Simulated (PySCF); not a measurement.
# C3H12O2Si2: the cost of one run

Computed with PySCF 2.14.0 and routines of our own; the level stands in each step. Atoms count from 0.

## 1. The starting structure

19 atoms, charge 0, multiplicity 1; geometry from: GFN2-xTB.

## 2. Magnetic properties: GIAO CAM-B3LYP/pcSseg-1

What the job is given:

```
{"job": {"kind": "mag", "xc": "CAM-B3LYP", "basis": "pcSseg-1", "isotopologues": 2}, "charge": 0, "multiplicity": 1}
C     -0.913385    -1.550307     1.323730
Si    -0.580230    -0.110618     0.122859
C     -1.342413    -0.430944    -1.591187
C     -1.205306     1.546339     0.819492
O      1.046167    -0.044722    -0.021868
Si     2.391588     0.616589    -0.646964
O      3.657238    -0.221196    -0.076717
H     -0.448197    -1.376427     2.289596
H     -0.523877    -2.487300     0.936628
H     -1.977901    -1.680841     1.490648
H     -1.084185     0.363102    -2.285801
H     -0.985030    -1.364192    -2.015890
H     -2.425152    -0.485738    -1.541475
H     -0.945577     2.368489     0.159087
H     -0.767188     1.757678     1.790112
H     -2.283853     1.547804     0.939223
H      2.372666     0.460636    -2.095752
H      2.478947     1.998201    -0.186164
H      3.525882    -0.897301     0.582985
```

With the program's defaults for keys left out, this is: GIAO CAM-B3LYP/pcSseg-1 magnetisability, rotational g tensor and spin-rotation constants, non-relativistic, gas phase.

Command:

```bash
OMP_NUM_THREADS=1 python excited_run.py task.json out
```

The driver reads the jobs from task.json and runs them one after another.

Q: Estimate the wall time and peak memory of this first job on 1 thread of Arm Neoverse V1, shared host.

About 54 s, with a peak of 1.1 GiB.
